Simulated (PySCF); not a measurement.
# From one method to the next for Pb (triplet), part 2 of 3

PySCF 2.14.0; each run moves one setting of the base script, with the edits that it forces. The steps go on from the part before.

### Step 5. SCF alone

Variant 3 changes step after the SCF: mp2 → none.

input.py

```python
from pyscf import gto, scf

mol = gto.M(
    atom='Pb 0 0 0',
    basis='jorge-dzp',
    charge=0,
    spin=2,
    symmetry=True,
    verbose=4,
)
mf = scf.UHF(mol)
mf.kernel()
mf.dip_moment()
print('orbital energies (hartree):', [e[max(0, n-3):n+3].round(4) for e, n in zip(mf.mo_energy, mol.nelec)])
```

The run is started by

```
$ OMP_NUM_THREADS=1 python input.py
```

The program printed:

```text
[lines on the frontier levels of each cycle are left out]
PySCF version 2.14.0

[INPUT] verbose = 4
[INPUT] num. atoms = 1
[INPUT] num. electrons = 82
[INPUT] charge = 0
[INPUT] spin (= nelec alpha-beta = 2S) = 2
[INPUT] symmetry True subgroup None
[INPUT] Mole.unit = angstrom
[INPUT] Symbol           X                Y                Z      unit          X                Y                Z       unit  Magmom
[INPUT]  1 Pb     0.000000000000   0.000000000000   0.000000000000 AA    0.000000000000   0.000000000000   0.000000000000 Bohr   0.0

nuclear repulsion = 0
point group symmetry = SO3
symmetry origin: [0. 0. 0.]
symmetry axis x: [1. 0. 0.]
symmetry axis y: [0. 1. 0.]
symmetry axis z: [0. 0. 1.]
num. orbitals of irrep s+0 = 8
num. orbitals of irrep p-1 = 7
num. orbitals of irrep p+0 = 7
num. orbitals of irrep p+1 = 7
num. orbitals of irrep d-2 = 4
num. orbitals of irrep d-1 = 4
num. orbitals of irrep d+0 = 4
num. orbitals of irrep d+1 = 4
num. orbitals of irrep d+2 = 4
num. orbitals of irrep f-3 = 2
num. orbitals of irrep f-2 = 2
num. orbitals of irrep f-1 = 2
num. orbitals of irrep f+0 = 2
num. orbitals of irrep f+1 = 2
num. orbitals of irrep f+2 = 2
num. orbitals of irrep f+3 = 2
number of shells = 21
number of NR pGTOs = 148
number of NR cGTOs = 63
basis = jorge-dzp
ecp = {}

******** <class 'pyscf.scf.uhf_symm.SymAdaptedUHF'> ********
method = SymAdaptedUHF
initial guess = minao
damping factor = 0
level_shift factor = 0
DIIS = <class 'pyscf.scf.diis.CDIIS'>
diis_start_cycle = 1
diis_space = 8
diis_damp = 0
SCF conv_tol = 1e-09
SCF conv_tol_grad = None
SCF max_cycles = 50
direct_scf = True
direct_scf_tol = 1e-13
number electrons alpha = 42  beta = 40
Freeze 0 electrons in irreps []
    82 free electrons in irreps s+0 p-1 p+0 p+1 d-2 d-1 d+0 d+1 d+2 f-3 f-2 f-1 f+0 f+1 f+2 f+3
Set gradient conv threshold to 3.16228e-05
init E= -18580.1586299185

cycle= 1 E= -19511.9130203396  delta_E= -932  |g|= 4.46  |ddm|= 4.16
cycle= 2 E= -19511.9833986302  delta_E= -0.0704  |g|= 0.142  |ddm|= 0.908
cycle= 3 E= -19511.9847400704  delta_E= -0.00134  |g|= 0.0248  |ddm|= 0.0911
cycle= 4 E= -19511.9848749813  delta_E= -0.000135  |g|= 0.00518  |ddm|= 0.0603
cycle= 5 E= -19511.984887081  delta_E= -1.21e-05  |g|= 0.000961  |ddm|= 0.0135
cycle= 6 E= -19511.9848891624  delta_E= -2.08e-06  |g|= 0.000157  |ddm|= 0.0105
cycle= 7 E= -19511.984889219  delta_E= -5.66e-08  |g|= 1.59e-05  |ddm|= 0.00216
cycle= 8 E= -19511.9848892193  delta_E= -2.69e-10  |g|= 1.93e-06  |ddm|= 0.000139
Extra cycle  E= -19511.9848892193  delta_E= -1.46e-11  |g|= 5.89e-07  |ddm|= 1.04e-05
converged SCF energy = -19511.9848892193  <S^2> = 2.0008585  2S+1 = 3.0005723
Dipole moment(X, Y, Z, Debye):  0.00000,  0.00000,  0.00000
orbital energies (hartree): [array([-0.5189, -0.2532, -0.2532, -0.021 ,  0.2998,  0.3219]), array([-1.1372, -1.1324, -0.3946,  0.0119,  0.0438,  0.0438])]
```

It took 1.7 s on 1 thread of Arm Neoverse V1, shared host.

Outcome: E(SCF) = -19511.984889 Eh (no change), 8 cycles, ⟨S²⟩ = 2.001.

### Step 6. MP2

Variant 4 changes frozen orbitals: none → 34.

input.py

```python
from pyscf import gto, scf, mp

mol = gto.M(
    atom='Pb 0 0 0',
    basis='jorge-dzp',
    charge=0,
    spin=2,
    symmetry=True,
    verbose=4,
)
mf = scf.UHF(mol)
mf.kernel()
mp.MP2(mf, frozen=34).kernel()
mf.dip_moment()
print('orbital energies (hartree):', [e[max(0, n-3):n+3].round(4) for e, n in zip(mf.mo_energy, mol.nelec)])
```

The run is started by

```
$ OMP_NUM_THREADS=1 python input.py
```

The program printed:

```text
[lines on the frontier levels of each cycle are left out]
PySCF version 2.14.0

[INPUT] verbose = 4
[INPUT] num. atoms = 1
[INPUT] num. electrons = 82
[INPUT] charge = 0
[INPUT] spin (= nelec alpha-beta = 2S) = 2
[INPUT] symmetry True subgroup None
[INPUT] Mole.unit = angstrom
[INPUT] Symbol           X                Y                Z      unit          X                Y                Z       unit  Magmom
[INPUT]  1 Pb     0.000000000000   0.000000000000   0.000000000000 AA    0.000000000000   0.000000000000   0.000000000000 Bohr   0.0

nuclear repulsion = 0
point group symmetry = SO3
symmetry origin: [0. 0. 0.]
symmetry axis x: [1. 0. 0.]
symmetry axis y: [0. 1. 0.]
symmetry axis z: [0. 0. 1.]
num. orbitals of irrep s+0 = 8
num. orbitals of irrep p-1 = 7
num. orbitals of irrep p+0 = 7
num. orbitals of irrep p+1 = 7
num. orbitals of irrep d-2 = 4
num. orbitals of irrep d-1 = 4
num. orbitals of irrep d+0 = 4
num. orbitals of irrep d+1 = 4
num. orbitals of irrep d+2 = 4
num. orbitals of irrep f-3 = 2
num. orbitals of irrep f-2 = 2
num. orbitals of irrep f-1 = 2
num. orbitals of irrep f+0 = 2
num. orbitals of irrep f+1 = 2
num. orbitals of irrep f+2 = 2
num. orbitals of irrep f+3 = 2
number of shells = 21
number of NR pGTOs = 148
number of NR cGTOs = 63
basis = jorge-dzp
ecp = {}

******** <class 'pyscf.scf.uhf_symm.SymAdaptedUHF'> ********
method = SymAdaptedUHF
initial guess = minao
damping factor = 0
level_shift factor = 0
DIIS = <class 'pyscf.scf.diis.CDIIS'>
diis_start_cycle = 1
diis_space = 8
diis_damp = 0
SCF conv_tol = 1e-09
SCF conv_tol_grad = None
SCF max_cycles = 50
direct_scf = True
direct_scf_tol = 1e-13
number electrons alpha = 42  beta = 40
Freeze 0 electrons in irreps []
    82 free electrons in irreps s+0 p-1 p+0 p+1 d-2 d-1 d+0 d+1 d+2 f-3 f-2 f-1 f+0 f+1 f+2 f+3
Set gradient conv threshold to 3.16228e-05
init E= -18580.1586299185

cycle= 1 E= -19511.9130203396  delta_E= -932  |g|= 4.46  |ddm|= 4.16
cycle= 2 E= -19511.9833986302  delta_E= -0.0704  |g|= 0.142  |ddm|= 0.908
cycle= 3 E= -19511.9847400704  delta_E= -0.00134  |g|= 0.0248  |ddm|= 0.0911
cycle= 4 E= -19511.9848749813  delta_E= -0.000135  |g|= 0.00518  |ddm|= 0.0603
cycle= 5 E= -19511.984887081  delta_E= -1.21e-05  |g|= 0.000961  |ddm|= 0.0135
cycle= 6 E= -19511.9848891624  delta_E= -2.08e-06  |g|= 0.000157  |ddm|= 0.0105
cycle= 7 E= -19511.984889219  delta_E= -5.66e-08  |g|= 1.59e-05  |ddm|= 0.00216
cycle= 8 E= -19511.9848892193  delta_E= -2.69e-10  |g|= 1.93e-06  |ddm|= 0.000139
Extra cycle  E= -19511.9848892193  delta_E= -1.46e-11  |g|= 5.89e-07  |ddm|= 1.04e-05
converged SCF energy = -19511.9848892193  <S^2> = 2.0008585  2S+1 = 3.0005723

******** <class 'pyscf.mp.ump2.UMP2'> ********
nocc = (np.int64(8), np.int64(6)), nmo = (29, 29)
frozen orbitals 34
E(UMP2) = -19512.2681232461  E_corr = -0.283234026773563
E(SCS-UMP2) = -19512.2323563842  E_corr = -0.247467164910304
E_corr(same-spin) = -0.106631154482275
E_corr(oppo-spin) = -0.176602872291288
Dipole moment(X, Y, Z, Debye):  0.00000,  0.00000,  0.00000
orbital energies (hartree): [array([-0.5189, -0.2532, -0.2532, -0.021 ,  0.2998,  0.3219]), array([-1.1372, -1.1324, -0.3946,  0.0119,  0.0438,  0.0438])]
```

Wall time 2 s (1 thread of Arm Neoverse V1, shared host).

Outcome: E(SCF) = -19511.984889 Eh (no change), 8 cycles, E(MP2) − E(SCF) = -0.28323 Eh, ⟨S²⟩ = 2.001.

### Step 7. Population analysis

Variant 5 changes step after the SCF: mp2 → analyze.

input.py

```python
from pyscf import gto, scf

mol = gto.M(
    atom='Pb 0 0 0',
    basis='jorge-dzp',
    charge=0,
    spin=2,
    symmetry=True,
    verbose=4,
)
mf = scf.UHF(mol)
mf.kernel()
mf.analyze()
print('orbital energies (hartree):', [e[max(0, n-3):n+3].round(4) for e, n in zip(mf.mo_energy, mol.nelec)])
```

The run is started by

```
$ OMP_NUM_THREADS=1 python input.py
```

The program printed:

```text
[lines on the frontier levels of each cycle are left out]
PySCF version 2.14.0

[INPUT] verbose = 4
[INPUT] num. atoms = 1
[INPUT] num. electrons = 82
[INPUT] charge = 0
[INPUT] spin (= nelec alpha-beta = 2S) = 2
[INPUT] symmetry True subgroup None
[INPUT] Mole.unit = angstrom
[INPUT] Symbol           X                Y                Z      unit          X                Y                Z       unit  Magmom
[INPUT]  1 Pb     0.000000000000   0.000000000000   0.000000000000 AA    0.000000000000   0.000000000000   0.000000000000 Bohr   0.0

nuclear repulsion = 0
point group symmetry = SO3
symmetry origin: [0. 0. 0.]
symmetry axis x: [1. 0. 0.]
symmetry axis y: [0. 1. 0.]
symmetry axis z: [0. 0. 1.]
num. orbitals of irrep s+0 = 8
num. orbitals of irrep p-1 = 7
num. orbitals of irrep p+0 = 7
num. orbitals of irrep p+1 = 7
num. orbitals of irrep d-2 = 4
num. orbitals of irrep d-1 = 4
num. orbitals of irrep d+0 = 4
num. orbitals of irrep d+1 = 4
num. orbitals of irrep d+2 = 4
num. orbitals of irrep f-3 = 2
num. orbitals of irrep f-2 = 2
num. orbitals of irrep f-1 = 2
num. orbitals of irrep f+0 = 2
num. orbitals of irrep f+1 = 2
num. orbitals of irrep f+2 = 2
num. orbitals of irrep f+3 = 2
number of shells = 21
number of NR pGTOs = 148
number of NR cGTOs = 63
basis = jorge-dzp
ecp = {}

******** <class 'pyscf.scf.uhf_symm.SymAdaptedUHF'> ********
method = SymAdaptedUHF
initial guess = minao
damping factor = 0
level_shift factor = 0
DIIS = <class 'pyscf.scf.diis.CDIIS'>
diis_start_cycle = 1
diis_space = 8
diis_damp = 0
SCF conv_tol = 1e-09
SCF conv_tol_grad = None
SCF max_cycles = 50
direct_scf = True
direct_scf_tol = 1e-13
number electrons alpha = 42  beta = 40
Freeze 0 electrons in irreps []
    82 free electrons in irreps s+0 p-1 p+0 p+1 d-2 d-1 d+0 d+1 d+2 f-3 f-2 f-1 f+0 f+1 f+2 f+3
Set gradient conv threshold to 3.16228e-05
init E= -18580.1586299185

cycle= 1 E= -19511.9130203396  delta_E= -932  |g|= 4.46  |ddm|= 4.16
cycle= 2 E= -19511.9833986302  delta_E= -0.0704  |g|= 0.142  |ddm|= 0.908
cycle= 3 E= -19511.9847400704  delta_E= -0.00134  |g|= 0.0248  |ddm|= 0.0911
cycle= 4 E= -19511.9848749813  delta_E= -0.000135  |g|= 0.00518  |ddm|= 0.0603
cycle= 5 E= -19511.984887081  delta_E= -1.21e-05  |g|= 0.000961  |ddm|= 0.0135
cycle= 6 E= -19511.9848891624  delta_E= -2.08e-06  |g|= 0.000157  |ddm|= 0.0105
cycle= 7 E= -19511.984889219  delta_E= -5.66e-08  |g|= 1.59e-05  |ddm|= 0.00216
cycle= 8 E= -19511.9848892193  delta_E= -2.69e-10  |g|= 1.93e-06  |ddm|= 0.000139
Extra cycle  E= -19511.9848892193  delta_E= -1.46e-11  |g|= 5.89e-07  |ddm|= 1.04e-05
converged SCF energy = -19511.9848892193  <S^2> = 2.0008585  2S+1 = 3.0005723
**** SCF Summaries ****
Total Energy =                      -19511.984889219322213
Nuclear Repulsion Energy =               0.000000000000000
One-electron Energy =               -26890.905233216719353
Two-electron Energy =                 7378.920343997398049
Two-electron Coulomb Energy =         7737.424597950206589
DFT Exchange-Correlation Energy =     -358.504253952808540
TODO: total wave-function symmetry for SO3
alpha occupancy for each irrep:    s+0  p-1  p+0  p+1  d-2  d-1  d+0  d+1  d+2  f-3  f-2  f-1  f+0  f+1  f+2  f+3
                                    12    0    0    0    0    0    0    0    0    0    0    0    0    0    0    0
beta  occupancy for each irrep:    s+0  p-1  p+0  p+1  d-2  d-1  d+0  d+1  d+2  f-3  f-2  f-1  f+0  f+1  f+2  f+3
                                    12    0    0    0    0    0    0    0    0    0    0    0    0    0    0    0
**** MO energy ****
alpha MO #1 (s+0 #1), energy= -2926.57882275703 occ= 1
alpha MO #2 (s+0 #2), energy= -499.979346940252 occ= 1
alpha MO #3 (p-1 #1), energy= -481.043069698821 occ= 1
alpha MO #4 (p+0 #1), energy= -481.043047574669 occ= 1
alpha MO #5 (p+1 #1), energy= -481.042771382504 occ= 1
alpha MO #6 (s+0 #3), energy= -122.066642744917 occ= 1
alpha MO #7 (p+1 #2), energy= -112.55841218848 occ= 1
alpha MO #8 (p-1 #2), energy= -112.557885883756 occ= 1
alpha MO #9 (p+0 #2), energy= -112.557838624553 occ= 1
alpha MO #10 (d-2 #1), energy= -96.3469186705588 occ= 1
alpha MO #11 (d+2 #1), energy= -96.3469186705589 occ= 1
alpha MO #12 (d+1 #1), energy= -96.3468970935392 occ= 1
alpha MO #13 (d+0 #1), energy= -96.3462223620935 occ= 1
alpha MO #14 (d-1 #1), energy= -96.3458957877342 occ= 1
alpha MO #15 (s+0 #4), energy= -28.5963813011922 occ= 1
alpha MO #16 (p+1 #3), energy= -24.5011441793006 occ= 1
alpha MO #17 (p-1 #3), energy= -24.4989307009949 occ= 1
alpha MO #18 (p+0 #3), energy= -24.4988477074823 occ= 1
alpha MO #19 (d-2 #2), energy= -16.5040542882774 occ= 1
alpha MO #20 (d+2 #2), energy= -16.5040542882774 occ= 1
alpha MO #21 (d+1 #2), energy= -16.5040167868833 occ= 1
alpha MO #22 (d+0 #2), energy= -16.5017845858388 occ= 1
alpha MO #23 (d-1 #2), energy= -16.5006872747317 occ= 1
alpha MO #24 (f-3 #1), energy= -6.87581521500625 occ= 1
alpha MO #25 (f+3 #1), energy= -6.87581521500622 occ= 1
alpha MO #26 (f+1 #1), energy= -6.87520574449419 occ= 1
alpha MO #27 (f-2 #1), energy= -6.87440336567688 occ= 1
alpha MO #28 (f+2 #1), energy= -6.8744033656769 occ= 1
alpha MO #29 (f+0 #1), energy= -6.873273873983 occ= 1
alpha MO #30 (f-1 #1), energy= -6.87190678328948 occ= 1
alpha MO #31 (s+0 #5), energy= -5.15281799110762 occ= 1
alpha MO #32 (p+1 #4), energy= -3.69605918537641 occ= 1
alpha MO #33 (p-1 #4), energy= -3.69009835473409 occ= 1
alpha MO #34 (p+0 #4), energy= -3.68999784934496 occ= 1
alpha MO #35 (d-2 #3), energy= -1.1528106746979 occ= 1
alpha MO #36 (d+2 #3), energy= -1.15281067469787 occ= 1
alpha MO #37 (d+1 #3), energy= -1.15279775534631 occ= 1
alpha MO #38 (d+0 #3), energy= -1.14642861414896 occ= 1
alpha MO #39 (d-1 #3), energy= -1.14325058521738 occ= 1
alpha MO #40 (s+0 #6), energy= -0.518861889038179 occ= 1
alpha MO #41 (p+0 #5), energy= -0.253202896435369 occ= 1
alpha MO #42 (p-1 #5), energy= -0.253175693400721 occ= 1
alpha MO #43 (p+1 #5), energy= -0.0210232015234908 occ= 0
alpha MO #44 (s+0 #7), energy= 0.299777479018226 occ= 0
alpha MO #45 (p+0 #6), energy= 0.321949845705518 occ= 0
alpha MO #46 (p-1 #6), energy= 0.321971308942778 occ= 0
alpha MO #47 (p+1 #6), energy= 0.335616367502496 occ= 0
alpha MO #48 (f-3 #2), energy= 1.94787320897363 occ= 0
alpha MO #49 (f+3 #2), energy= 1.94787320897364 occ= 0
alpha MO #50 (f+1 #2), energy= 1.95003426209964 occ= 0
alpha MO #51 (f-2 #2), energy= 1.95326888729576 occ= 0
alpha MO #52 (f+2 #2), energy= 1.95326888729574 occ= 0
alpha MO #53 (f+0 #2), energy= 1.95758549737696 occ= 0
alpha MO #54 (f-1 #2), energy= 1.96297849441068 occ= 0
alpha MO #55 (d-1 #4), energy= 2.14398319025895 occ= 0
alpha MO #56 (d+0 #4), energy= 2.1445709527943 occ= 0
alpha MO #57 (d-2 #4), energy= 2.14574110369008 occ= 0
alpha MO #58 (d+2 #4), energy= 2.14574110369006 occ= 0
alpha MO #59 (d+1 #4), energy= 2.14574413326554 occ= 0
alpha MO #60 (p-1 #7), energy= 128.399623698863 occ= 0
alpha MO #61 (p+0 #7), energy= 128.399671496883 occ= 0
alpha MO #62 (p+1 #7), energy= 128.400997802301 occ= 0
alpha MO #63 (s+0 #8), energy= 5543.05015617922 occ= 0
beta  MO #1 (s+0 #1), energy= -2926.57771467292 occ= 1
beta  MO #2 (s+0 #2), energy= -499.979060582518 occ= 1
beta  MO #3 (p+1 #1), energy= -481.04272386336 occ= 1
beta  MO #4 (p+0 #1), energy= -481.04182682918 occ= 1
beta  MO #5 (p-1 #1), energy= -481.04182635739 occ= 1
beta  MO #6 (s+0 #3), energy= -122.065949791165 occ= 1
beta  MO #7 (p+1 #2), energy= -112.558201622469 occ= 1
beta  MO #8 (p-1 #2), energy= -112.556024265194 occ= 1
beta  MO #9 (p+0 #2), energy= -112.555989364083 occ= 1
beta  MO #10 (d-2 #1), energy= -96.3465753852347 occ= 1
beta  MO #11 (d+2 #1), energy= -96.3465753852347 occ= 1
beta  MO #12 (d+1 #1), energy= -96.3465511171814 occ= 1
beta  MO #13 (d+0 #1), energy= -96.3456615072569 occ= 1
beta  MO #14 (d-1 #1), energy= -96.3452287974634 occ= 1
beta  MO #15 (s+0 #4), energy= -28.5948138325457 occ= 1
beta  MO #16 (p+1 #3), energy= -24.5008882468509 occ= 1
beta  MO #17 (p-1 #3), energy= -24.4954936607179 occ= 1
beta  MO #18 (p+0 #3), energy= -24.4954560878649 occ= 1
beta  MO #19 (d-2 #2), energy= -16.5034087658198 occ= 1
beta  MO #20 (d+2 #2), energy= -16.5034087658198 occ= 1
beta  MO #21 (d+1 #2), energy= -16.503364451644 occ= 1
beta  MO #22 (d+0 #2), energy= -16.5006865306851 occ= 1
beta  MO #23 (d-1 #2), energy= -16.4993696599767 occ= 1
beta  MO #24 (f-3 #1), energy= -6.87525143873106 occ= 1
beta  MO #25 (f+3 #1), energy= -6.87525143873103 occ= 1
beta  MO #26 (f+1 #1), energy= -6.87456851310935 occ= 1
beta  MO #27 (f-2 #1), energy= -6.87363026410307 occ= 1
beta  MO #28 (f+2 #1), energy= -6.8736302641031 occ= 1
beta  MO #29 (f+0 #1), energy= -6.87233334332009 occ= 1
beta  MO #30 (f-1 #1), energy= -6.87074666092557 occ= 1
beta  MO #31 (s+0 #5), energy= -5.14735927532562 occ= 1
beta  MO #32 (p+1 #4), energy= -3.695831188732 occ= 1
beta  MO #33 (p+0 #4), energy= -3.68064106366265 occ= 1
beta  MO #34 (p-1 #4), energy= -3.68053054560824 occ= 1
beta  MO #35 (d-2 #3), energy= -1.14668345124341 occ= 1
beta  MO #36 (d+2 #3), energy= -1.14668345124337 occ= 1
beta  MO #37 (d+1 #3), energy= -1.1466561438223 occ= 1
beta  MO #38 (d+0 #3), energy= -1.13716464767292 occ= 1
beta  MO #39 (d-1 #3), energy= -1.13243775702533 occ= 1
beta  MO #40 (s+0 #6), energy= -0.394564585391488 occ= 1
beta  MO #41 (p+1 #5), energy= 0.0119321513100488 occ= 0
beta  MO #42 (p-1 #5), energy= 0.0437635509749157 occ= 0
beta  MO #43 (p+0 #5), energy= 0.0437657622387349 occ= 0
beta  MO #44 (s+0 #7), energy= 0.330029894970422 occ= 0
beta  MO #45 (p+1 #6), energy= 0.348603604272824 occ= 0
beta  MO #46 (p-1 #6), energy= 0.376176650140621 occ= 0
beta  MO #47 (p+0 #6), energy= 0.376196723272272 occ= 0
beta  MO #48 (f-3 #2), energy= 1.95192107888699 occ= 0
beta  MO #49 (f+3 #2), energy= 1.95192107888699 occ= 0
beta  MO #50 (f+1 #2), energy= 1.95450320673978 occ= 0
beta  MO #51 (f-2 #2), energy= 1.95835404126123 occ= 0
beta  MO #52 (f+2 #2), energy= 1.95835404126122 occ= 0
beta  MO #53 (f+0 #2), energy= 1.96350033216134 occ= 0
beta  MO #54 (f-1 #2), energy= 1.96992441294827 occ= 0
beta  MO #55 (d-2 #4), energy= 2.17316808845406 occ= 0
beta  MO #56 (d+2 #4), energy= 2.17316808845405 occ= 0
beta  MO #57 (d+1 #4), energy= 2.17317752321166 occ= 0
beta  MO #58 (d+0 #4), energy= 2.18619352783441 occ= 0
beta  MO #59 (d-1 #4), energy= 2.19270308164095 occ= 0
beta  MO #60 (p+1 #7), energy= 128.401194311266 occ= 0
beta  MO #61 (p-1 #7), energy= 128.403734173082 occ= 0
beta  MO #62 (p+0 #7), energy= 128.403763374113 occ= 0
beta  MO #63 (s+0 #8), energy= 5543.05067889674 occ= 0
 ** Mulliken pop alpha/beta on meta-lowdin orthogonal AOs **
 ** Mulliken pop       alpha | beta **
pop of  0 Pb 1s        0.97661 | 0.97661
pop of  0 Pb 2s        0.97590 | 0.97590
pop of  0 Pb 3s        0.98763 | 0.98764
pop of  0 Pb 4s        0.99363 | 0.99367
pop of  0 Pb 5s        0.99452 | 0.99468
pop of  0 Pb 6s        0.97143 | 0.97952
pop of  0 Pb 7s        0.05781 | 0.05241
pop of  0 Pb 8s        0.04247 | 0.03958
pop of  0 Pb 2px       0.99766 | 0.99766
pop of  0 Pb 2py       0.99767 | 0.99766
pop of  0 Pb 2pz       0.99767 | 0.99766
pop of  0 Pb 3px       0.99718 | 0.99718
pop of  0 Pb 3py       0.99720 | 0.99718
pop of  0 Pb 3pz       0.99720 | 0.99718
pop of  0 Pb 4px       0.99615 | 0.99616
pop of  0 Pb 4py       0.99623 | 0.99616
pop of  0 Pb 4pz       0.99623 | 0.99616
pop of  0 Pb 5px       0.99659 | 0.99666
pop of  0 Pb 5py       0.99704 | 0.99673
pop of  0 Pb 5pz       0.99704 | 0.99673
pop of  0 Pb 6px       0.00055 | 0.00050
pop of  0 Pb 6py       0.99939 | 0.00046
pop of  0 Pb 6pz       0.99939 | 0.00046
pop of  0 Pb 7px       0.00349 | 0.00345
pop of  0 Pb 7py       0.00390 | 0.00338
pop of  0 Pb 7pz       0.00390 | 0.00338
pop of  0 Pb 8px       0.00838 | 0.00840
pop of  0 Pb 8py       0.00858 | 0.00842
pop of  0 Pb 8pz       0.00858 | 0.00843
pop of  0 Pb 3dxy      1.00000 | 1.00000
pop of  0 Pb 3dyz      1.00000 | 1.00000
pop of  0 Pb 3dz^2     1.00000 | 1.00000
pop of  0 Pb 3dxz      1.00000 | 1.00000
pop of  0 Pb 3dx2-y2    1.00000 | 1.00000
pop of  0 Pb 4dxy      0.99988 | 0.99988
pop of  0 Pb 4dyz      0.99988 | 0.99989
pop of  0 Pb 4dz^2     0.99988 | 0.99989
pop of  0 Pb 4dxz      0.99988 | 0.99988
pop of  0 Pb 4dx2-y2    0.99988 | 0.99988
pop of  0 Pb 5dxy      0.99999 | 0.99994
pop of  0 Pb 5dyz      0.99999 | 0.99989
pop of  0 Pb 5dz^2     0.99999 | 0.99991
pop of  0 Pb 5dxz      0.99999 | 0.99994
pop of  0 Pb 5dx2-y2    0.99999 | 0.99994
pop of  0 Pb 6dxy      0.00013 | 0.00018
pop of  0 Pb 6dyz      0.00013 | 0.00022
pop of  0 Pb 6dz^2     0.00013 | 0.00021
pop of  0 Pb 6dxz      0.00013 | 0.00018
pop of  0 Pb 6dx2-y2    0.00013 | 0.00018
pop of  0 Pb 4f-3      0.99951 | 0.99951
pop of  0 Pb 4f-2      0.99951 | 0.99951
pop of  0 Pb 4f-1      0.99950 | 0.99950
pop of  0 Pb 4f+0      0.99950 | 0.99950
pop of  0 Pb 4f+1      0.99951 | 0.99951
pop of  0 Pb 4f+2      0.99951 | 0.99951
pop of  0 Pb 4f+3      0.99951 | 0.99951
pop of  0 Pb 5f-3      0.00049 | 0.00049
pop of  0 Pb 5f-2      0.00049 | 0.00049
pop of  0 Pb 5f-1      0.00050 | 0.00050
pop of  0 Pb 5f+0      0.00050 | 0.00050
pop of  0 Pb 5f+1      0.00049 | 0.00049
pop of  0 Pb 5f+2      0.00049 | 0.00049
pop of  0 Pb 5f+3      0.00049 | 0.00049
In total            42.00000 | 40.00000
 ** Mulliken atomic charges   ( Nelec_alpha | Nelec_beta ) **
charge of  0Pb =      0.00000  (    42.00000     40.00000 )
Dipole moment(X, Y, Z, Debye):  0.00000,  0.00000,  0.00000
orbital energies (hartree): [array([-0.5189, -0.2532, -0.2532, -0.021 ,  0.2998,  0.3219]), array([-1.1372, -1.1324, -0.3946,  0.0119,  0.0438,  0.0438])]
```

It took 1.9 s on 1 thread of Arm Neoverse V1, shared host.

This run: E(SCF) = -19511.984889 Eh (no change), 8 cycles, ⟨S²⟩ = 2.001.

[end of part 2 of 3]
